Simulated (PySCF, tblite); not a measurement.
# C₂H₄BGe−: diradical character, part 4 of 4

tblite 0.8.0 and PySCF 2.14.0. Atoms count from 0. Earlier steps stand in the parts before.

## (22) Diradical character: HF/def2-SVP, geometry of multiplicity 1

Job settings and geometry (Å):

```
{"job": {"kind": "bs", "xc": "HF", "basis": "def2-SVP", "rks": true, "grid": 1, "start": "default"}, "charge": -1, "high_spin_multiplicity": 3}
B      0.243591    -0.104169     0.012579
C      1.648577    -0.383762     0.166226
C      2.871344    -0.639100     0.296687
Ge    -1.654293     0.368171    -0.149194
H      3.920075    -0.830525     0.406537
H     -1.992461     1.663316    -0.976528
H     -2.584791    -0.696560    -0.840094
H     -2.433827     0.641352     1.190256
```

With the program's defaults for keys left out, this is: HF/def2-SVP high-spin, broken-symmetry and restricted single points, gas phase.

Log:

```text
high-spin state, multiplicity 3
final grid: 32848 points
cycle   1  E = -2177.5677504709  dE = -2.702e-01  |g| = 2.762e-01  |ddm| = 2.213e+00
cycle   2  E = -2177.6371565825  dE = -6.941e-02  |g| = 1.382e-01  |ddm| = 5.066e-01
cycle   3  E = -2177.6517251837  dE = -1.457e-02  |g| = 6.737e-02  |ddm| = 2.241e-01
cycle   4  E = -2177.6585102951  dE = -6.785e-03  |g| = 3.311e-02  |ddm| = 1.490e-01
cycle   5  E = -2177.6610570443  dE = -2.547e-03  |g| = 2.371e-02  |ddm| = 8.034e-02
cycle   6  E = -2177.6630150292  dE = -1.958e-03  |g| = 1.282e-02  |ddm| = 9.083e-02
cycle   7  E = -2177.6637119612  dE = -6.969e-04  |g| = 8.487e-03  |ddm| = 5.003e-02
cycle   8  E = -2177.6640537718  dE = -3.418e-04  |g| = 3.860e-03  |ddm| = 4.317e-02
cycle   9  E = -2177.6641248508  dE = -7.108e-05  |g| = 1.306e-03  |ddm| = 2.387e-02
cycle  10  E = -2177.6641289893  dE = -4.138e-06  |g| = 5.508e-04  |ddm| = 5.345e-03
cycle  11  E = -2177.6641295929  dE = -6.037e-07  |g| = 1.773e-04  |ddm| = 2.226e-03
cycle  12  E = -2177.6641296564  dE = -6.349e-08  |g| = 5.297e-05  |ddm| = 7.131e-04
cycle  13  E = -2177.6641296622  dE = -5.732e-09  |g| = 1.729e-05  |ddm| = 2.334e-04
converged SCF energy = -2177.6641296622

broken-symmetry state, M_S = 0, start: default guess
final grid: 32848 points
cycle   1  E = -2177.5336420034  dE = -6.382e-02  |g| = 2.727e-01  |ddm| = 2.231e+00
cycle   2  E = -2177.5896557024  dE = -5.601e-02  |g| = 1.510e-01  |ddm| = 4.772e-01
cycle   3  E = -2177.6016609271  dE = -1.201e-02  |g| = 5.281e-02  |ddm| = 2.148e-01
cycle   4  E = -2177.6043054217  dE = -2.644e-03  |g| = 1.283e-02  |ddm| = 1.123e-01
cycle   5  E = -2177.6044871298  dE = -1.817e-04  |g| = 5.727e-03  |ddm| = 2.633e-02
cycle   6  E = -2177.6045654739  dE = -7.834e-05  |g| = 3.114e-03  |ddm| = 1.672e-02
cycle   7  E = -2177.6046242206  dE = -5.875e-05  |g| = 3.318e-03  |ddm| = 1.127e-02
cycle   8  E = -2177.6046010256  dE =  2.319e-05  |g| = 3.092e-03  |ddm| = 4.122e-03
cycle   9  E = -2177.6044864956  dE =  1.145e-04  |g| = 1.133e-03  |ddm| = 3.460e-02
cycle  10  E = -2177.6044816151  dE =  4.881e-06  |g| = 5.395e-04  |ddm| = 9.554e-03
cycle  11  E = -2177.6044824897  dE = -8.746e-07  |g| = 3.192e-04  |ddm| = 2.425e-03
cycle  12  E = -2177.6044829492  dE = -4.595e-07  |g| = 2.326e-04  |ddm| = 1.457e-03
cycle  13  E = -2177.6044832417  dE = -2.925e-07  |g| = 2.050e-04  |ddm| = 1.004e-03
cycle  14  E = -2177.6044836650  dE = -4.233e-07  |g| = 1.780e-04  |ddm| = 1.466e-03
cycle  15  E = -2177.6044840917  dE = -4.267e-07  |g| = 1.513e-04  |ddm| = 1.649e-03
cycle  16  E = -2177.6044845891  dE = -4.974e-07  |g| = 1.186e-04  |ddm| = 2.422e-03
cycle  17  E = -2177.6044849370  dE = -3.478e-07  |g| = 8.908e-05  |ddm| = 2.360e-03
cycle  18  E = -2177.6044850705  dE = -1.335e-07  |g| = 7.165e-05  |ddm| = 1.209e-03
cycle  19  E = -2177.6044851639  dE = -9.336e-08  |g| = 6.430e-05  |ddm| = 9.411e-04
cycle  20  E = -2177.6044851908  dE = -2.687e-08  |g| = 6.717e-05  |ddm| = 2.393e-04
cycle  21  E = -2177.6044851817  dE =  9.033e-09  |g| = 6.065e-05  |ddm| = 1.958e-04
converged SCF energy = -2177.6044851817

<S^2> high spin = 2.2959, broken symmetry = 0.0000
E(HS) - E(BS) = -13090.45 cm-1
J_noodleman = 13090.45 cm-1
J_unprojected = 6545.23 cm-1
J_yamaguchi = 5701.68 cm-1

restricted closed-shell singlet
final grid: 32848 points
cycle   1  E = -2177.6026235570  dE = -8.237e-03  |g| = 4.191e-02  |ddm| = 2.175e-01
cycle   2  E = -2177.6040048410  dE = -1.381e-03  |g| = 2.106e-02  |ddm| = 8.683e-02
cycle   3  E = -2177.6043281593  dE = -3.233e-04  |g| = 1.377e-02  |ddm| = 4.183e-02
cycle   4  E = -2177.6044718634  dE = -1.437e-04  |g| = 3.124e-03  |ddm| = 3.308e-02
cycle   5  E = -2177.6044819127  dE = -1.005e-05  |g| = 1.245e-03  |ddm| = 7.775e-03
cycle   6  E = -2177.6044838694  dE = -1.957e-06  |g| = 5.267e-04  |ddm| = 3.519e-03
cycle   7  E = -2177.6044842782  dE = -4.088e-07  |g| = 2.898e-04  |ddm| = 1.508e-03
cycle   8  E = -2177.6044844432  dE = -1.650e-07  |g| = 9.522e-05  |ddm| = 1.343e-03
cycle   9  E = -2177.6044844653  dE = -2.217e-08  |g| = 3.141e-05  |ddm| = 6.329e-04
cycle  10  E = -2177.6044844674  dE = -2.048e-09  |g| = 2.248e-05  |ddm| = 1.201e-04
converged SCF energy = -2177.6044844674
```

It took 3.2 s on 1 thread of Arm Neoverse V2, shared host; peak memory 0.4 GiB.

**Diagnosis.** The input is at fault (no spin flip in the start), so the broken-symmetry search and J are no result, though the high-spin and closed-shell energies stand.

## (23) Spin gaps side by side

J for H = −2J S1·S2; the gap is low spin less high spin (projected; unprojected where the broken-symmetry state collapsed; or NEVPT2):

| step | level | geometry | J (cm⁻¹) | gap (kcal/mol) | time |
| --- | --- | --- | --- | --- | --- |
| 5 | CASSCF and SC-NEVPT2/def2-SVP (2,2) | geometry of multiplicity 3 | 2864 | 16.4 | 2.8 s |
| 6 | CASSCF and SC-NEVPT2/def2-SVP (6,6) | geometry of multiplicity 3 | 2884 | 16.5 | 2.1 s |
| 8 | HF/def2-SVP | geometry of multiplicity 3 | 4966 | 32.6 | 1.6 s |
| 9 | BHandHLYP/def2-SVP | geometry of multiplicity 3 | 2213 | 13.1 | 5.1 s |
| 10 | TPSS/def2-SVP | geometry of multiplicity 3 | 2368 | 13.8 | 32 s |
| 12 | CASSCF and SC-NEVPT2/def2-SVP (6,6) | geometry of multiplicity 3 | 2885 | 16.5 | 3.2 s |
| 14 | CASSCF and SC-NEVPT2/def2-SVP (2,2) | geometry of multiplicity 1 | 2864 | 16.4 | 2.8 s |
| 15 | CASSCF and SC-NEVPT2/def2-SVP (6,6) | geometry of multiplicity 1 | 2884 | 16.5 | 2.1 s |
| 17 | HF/def2-SVP | geometry of multiplicity 1 | 4954 | 32.5 | 1.6 s |
| 18 | BHandHLYP/def2-SVP | geometry of multiplicity 1 | 2209 | 13.1 | 5.1 s |
| 19 | TPSS/def2-SVP | geometry of multiplicity 1 | 2366 | 13.7 | 32 s |
| 21 | CASSCF and SC-NEVPT2/def2-SVP (6,6) | geometry of multiplicity 1 | 2884 | 16.5 | 3.2 s |

CASSCF times leave out a start SCF that an earlier step had already made.

## (24) Outcome

The summary covers parts 1 to 4.

```
                                                                                             quantity                                                 value
                 J (CASSCF) (step 5, CASSCF and SC-NEVPT2/def2-SVP (2,2), geometry of multiplicity 3)                                             2957 cm⁻¹
                 J (NEVPT2) (step 5, CASSCF and SC-NEVPT2/def2-SVP (2,2), geometry of multiplicity 3)                                             2864 cm⁻¹
low less high spin (NEVPT2) (step 5, CASSCF and SC-NEVPT2/def2-SVP (2,2), geometry of multiplicity 3)                                         16.4 kcal/mol
         diradical index y0 (step 5, CASSCF and SC-NEVPT2/def2-SVP (2,2), geometry of multiplicity 3)                                                  1.00
                                                                       J (geometry of multiplicity 3)  2213 (BHandHLYP/def2-SVP) to 4966 cm⁻¹ (HF/def2-SVP)
                                                                       J (geometry of multiplicity 1)  2209 (BHandHLYP/def2-SVP) to 4954 cm⁻¹ (HF/def2-SVP)
                relaxed multiplicity 1 less 3 (PBE0-D3(BJ)/def2-SVP, unprojected, ⟨S²⟩ 1.02 and 2.05)                                          7.0 kcal/mol
                                                                                                 runs                    0 failed, 2 ended on unsound input
```

In words: Step 7 is set aside for J and the spin gap: the orbitals were optimised for multiplicity 1 alone, so the other state lies too high. In steps 8, 17 the high-spin state is spin-contaminated, so J is rough. Step 11 is set aside for J and the spin gap: the basis is very small. The spin gap (geometry of multiplicity 3) runs from 13.1 to 32.6 kcal/mol over the levels; with a spread this wide they need not describe the same pair of states. The levels (geometry of multiplicity 3) with a meaningful J put the high-spin state lower (ferromagnetic coupling), from 2213 to 4966 cm⁻¹. The spin gap (geometry of multiplicity 1) runs from 13.1 to 32.5 kcal/mol over the levels; with a spread this wide they need not describe the same pair of states. The levels (geometry of multiplicity 1) with a meaningful J put the high-spin state lower (ferromagnetic coupling), from 2209 to 4954 cm⁻¹.
